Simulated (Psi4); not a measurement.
# AgF (SMILES [F][Ag]), step by step

Aim: a geometry optimisation (r2SCAN-3c/def2-mTZVPP), then the harmonic vibrations of AgF. 

The results are computed with Psi4 1.11.

### Step 1. Starting point

AgF: 2 atoms, total charge 0, spin state singlet. As SMILES, `[F][Ag]`. All atoms were displaced at random from a relaxed shape. The run starts from this shape.

Bond lengths: F1–Ag2 2.083 Å.

### Step 2. A structure relaxation at r2SCAN-3c/def2-mTZVPP (density fitting, core potential) (run 1)

File job.inp:

```
memory 1600 mb

molecule system {
  0 1
  F      0.847998    -0.375209     0.485830
  Ag    -0.896579     0.298491    -0.431395
}

set globals {
  geom_maxiter 60
}

opt('r2scan-3c')
print_variables()
```

The run is started by

```
$ psi4 -i job.inp -o job.out -n 1
```

job.out:

```text
[...]
    !!!  WARNING: ECP capability is in beta. Please check occupations closely.  !!!
[...]
  Running in c2v symmetry.
[...]
  Nuclear repulsion =   43.442650685367077
[...]
  Multiplicity = 1
[...]
  Nalpha       = 14
  Nbeta        = 14
[...]
    Number of basis functions: 57
[...]
   @DF-RKS iter   1:  -246.68983667975303   -3.64283e-01   2.00373e-02 DIIS/ADIIS
[...]
    !!!  WARNING: ECP capability is in beta. Please check occupations closely.  !!!
[...]
   @DF-RKS iter   7:  -246.86456077209979    2.84217e-14   3.58824e-09 DIIS
[...]
    Orbital Energies [Eh]
    ---------------------
    Doubly Occupied:
       1A1   -24.367772     2A1    -3.703745     3A1    -2.301230
       1B1    -2.298329     1B2    -2.298329     4A1    -0.993615
       5A1    -0.356552     2B1    -0.326091     2B2    -0.326091
       6A1    -0.310294     1A2    -0.310293     7A1    -0.247687
       3B1    -0.245910     3B2    -0.245910
[...]
  @DF-RKS Final Energy:  -246.86456077209979
   => Energetics <=
    Nuclear Repulsion Energy =             45.5181685031428600
    One-Electron Energy =                -492.4290513288544844
    Two-Electron Energy =                 224.6969467626076380
    DFT Exchange-Correlation Energy =     -24.6524406638568507
    Empirical Dispersion Energy =           0.0018159548610294
    VV10 Nonlocal Energy =                  0.0000000000000000
    Total Energy =                       -246.8645607720997930
[...]
 Multipole Moments:
 ------------------------------------------------------------------------------------
     Multipole            Electronic (a.u.)      Nuclear  (a.u.)        Total (a.u.)
 ------------------------------------------------------------------------------------
 L = 1.  Multiply by 2.5417464519 to convert [e a0] to [Debye]
 Dipole X            :          0.0000000            0.0000000            0.0000000
 Dipole Y            :          0.0000000            0.0000000            0.0000000
 Dipole Z            :        -20.0781615           17.9380528           -2.1401087
 Magnitude           :                                                    2.1401087
[...]
  -Total Gradient:
     Atom            X                  Y                   Z
    ------   -----------------  -----------------  -----------------
       1       -0.000000000000     0.000000000000     0.000605985834
       2        0.000000000000     0.000000000000     0.000347969704
[...]
    Final optimized geometry and variables:
    Molecular point group: c2v
    Full point group: C_inf_v
    Geometry (in Angstrom), charge = 0, multiplicity = 1:
    F            0.000000000000    -0.000000000000     1.688002434867
    AG           0.000000000000     0.000000000000    -0.299979639111
  Variable Map:
  ----------------------------------------------------------------------------
  "CURRENT ENERGY"                        =>    -246.864560772100
  "CURRENT REFERENCE ENERGY"              =>    -246.864560772100
  "DD SOLVATION ENERGY"                   =>       0.000000000000
  "DFT FUNCTIONAL TOTAL ENERGY"           =>    -246.866376726961
  "DFT TOTAL ENERGY"                      =>    -246.864560772100
  "DFT VV10 ENERGY"                       =>       0.000000000000
[...]
```

The script printed:

```text
Optimizer: Optimization complete!
```

It took 24 s on 1 thread of AMD EPYC 7R43 (Zen 3), shared host; peak memory 0.4 GiB.

The path in brief:

| step | energy from the first frame kept (eV) | largest force (eV/Å) |
| --- | --- | --- |
| 0 | 0.0000 | 1.1285 |
| 1 | -0.0597 | 0.1076 |
| 2 | -0.0602 | 0.0498 |
| 3 | -0.0601 | 0.0312 |

After the run. Bond lengths: F1–Ag2 1.988 Å.

### Step 3. The harmonic vibrations at r2SCAN-3c/def2-mTZVPP (density fitting, core potential) (run 2)

File job.py:

```python
import psi4

psi4.set_memory(1600000000)
psi4.set_num_threads(1)
psi4.set_output_file('run.log', False)

mol = psi4.geometry("""
0 1
F
Ag 1 1.987982
units angstrom
symmetry c1
""")

psi4.set_options(dict(t=600.0, rotational_symmetry_number=1))

energy_value, wavefunction = psi4.frequency("r2scan-3c", molecule=mol, return_wfn=True)
print('E =', round(energy_value, 9))
print('wavenumbers / cm^-1:', wavefunction.frequencies().np.round(1))
for k in ('ZPVE', 'ENTHALPY', 'GIBBS FREE ENERGY'):
    print(f'{k}: {psi4.variable(k):.8f} Eh')
```

The run is started by

```
$ python job.py
```

run.log (excerpt; [...] marks lines left out):

```text
[...]
    !!!  WARNING: ECP capability is in beta. Please check occupations closely.  !!!
[...]
  Running in c1 symmetry.
[...]
  Nuclear repulsion =   45.518167697836610
[...]
  Multiplicity = 1
[...]
  Nalpha       = 14
  Nbeta        = 14
[...]
    Number of basis functions: 57
[...]
   @DF-RKS iter   1:  -246.70611772467726   -3.27798e-01   1.12546e-02 DIIS/ADIIS
[...]
   @DF-RKS iter  11:  -246.86456174896068   -2.72848e-12   6.33062e-09 DIIS
[...]
  @DF-RKS Final Energy:  -246.86456174896068
   => Energetics <=
    Nuclear Repulsion Energy =             45.5332587839776011
    One-Electron Energy =                -492.4586174723308432
    Two-Electron Energy =                 224.7114983636424768
    DFT Exchange-Correlation Energy =     -24.6525184434712195
    Empirical Dispersion Energy =           0.0018170192212976
    VV10 Nonlocal Energy =                  0.0000000000000000
    Total Energy =                       -246.8645617489606821
[...]
 Multipole Moments:
 ------------------------------------------------------------------------------------
     Multipole            Electronic (a.u.)      Nuclear  (a.u.)        Total (a.u.)
 ------------------------------------------------------------------------------------
 L = 1.  Multiply by 2.5417464519 to convert [e a0] to [Debye]
 Dipole X            :          0.0000000            0.0000000            0.0000000
 Dipole Y            :         -0.0000000            0.0000000           -0.0000000
 Dipole Z            :         20.0711645          -17.9321080            2.1390566
 Magnitude           :                                                    2.1390566
[...]
  -Total Gradient:
     Atom            X                  Y                   Z
    ------   -----------------  -----------------  -----------------
       1       -0.000000000006     0.000000000008    -0.000423081174
       2        0.000000000005    -0.000000000009    -0.000542999906
[...]
  ==> Harmonic Vibrational Analysis <==
[...]
  Freq [cm^-1]                 492.6031
[...]
  IR activ [km/mol]            43.1251
[...]
  Total E_0, Enthalpy at 0 [K]                                                         -246.86343854 [Eh]
[...]
  Total H, Enthalpy at  600.00 [K]                                                     -246.85579442 [Eh]
[...]
  Total G, Gibbs energy at  600.00 [K]                                                 -246.91533114 [Eh]
[...]
```

The script printed:

```text
Warning: used thermodynamics relations inappropriate for low-frequency modes: ['492.6031']
E = -246.864560773
wavenumbers / cm^-1: [492.6]
ZPVE: 0.00112223 Eh
ENTHALPY: -246.85579442 Eh
GIBBS FREE ENERGY: -246.91533114 Eh
```

Wall time 40 s (1 thread of AMD EPYC 7R43 (Zen 3), shared host); peak memory 0.39 GiB.

### Step 4. Results

```
                                                                            quantity             value
                               run 1, r2SCAN-3c/def2-mTZVPP: total energy at the end     -246.86456 Eh
                                         run 1, r2SCAN-3c/def2-mTZVPP: dipole moment            5.44 D
                                           run 1, r2SCAN-3c/def2-mTZVPP: HOMO energy          -6.69 eV
                                           run 1, r2SCAN-3c/def2-mTZVPP: LUMO energy          -3.92 eV
                                         run 1, r2SCAN-3c/def2-mTZVPP: HOMO–LUMO gap           2.77 eV
                                           run 1, r2SCAN-3c/def2-mTZVPP: bond length           1.988 Å
                                   run 2, r2SCAN-3c/def2-mTZVPP: harmonic wavenumber          493 cm⁻¹
                                     run 2, r2SCAN-3c/def2-mTZVPP: zero-point energy        2.9 kJ/mol
run 2, r2SCAN-3c/def2-mTZVPP: ideal-gas entropy at 600 K (symmetry number 1 as used)  62.3 cal/(mol K)
```

**Reading.** The optimisation (run 1, r2SCAN-3c/def2-mTZVPP) took 4 steps and changed the energy by -0.060 eV. The one mode (run 2, r2SCAN-3c/def2-mTZVPP) is real, so the shape is a minimum at this level.
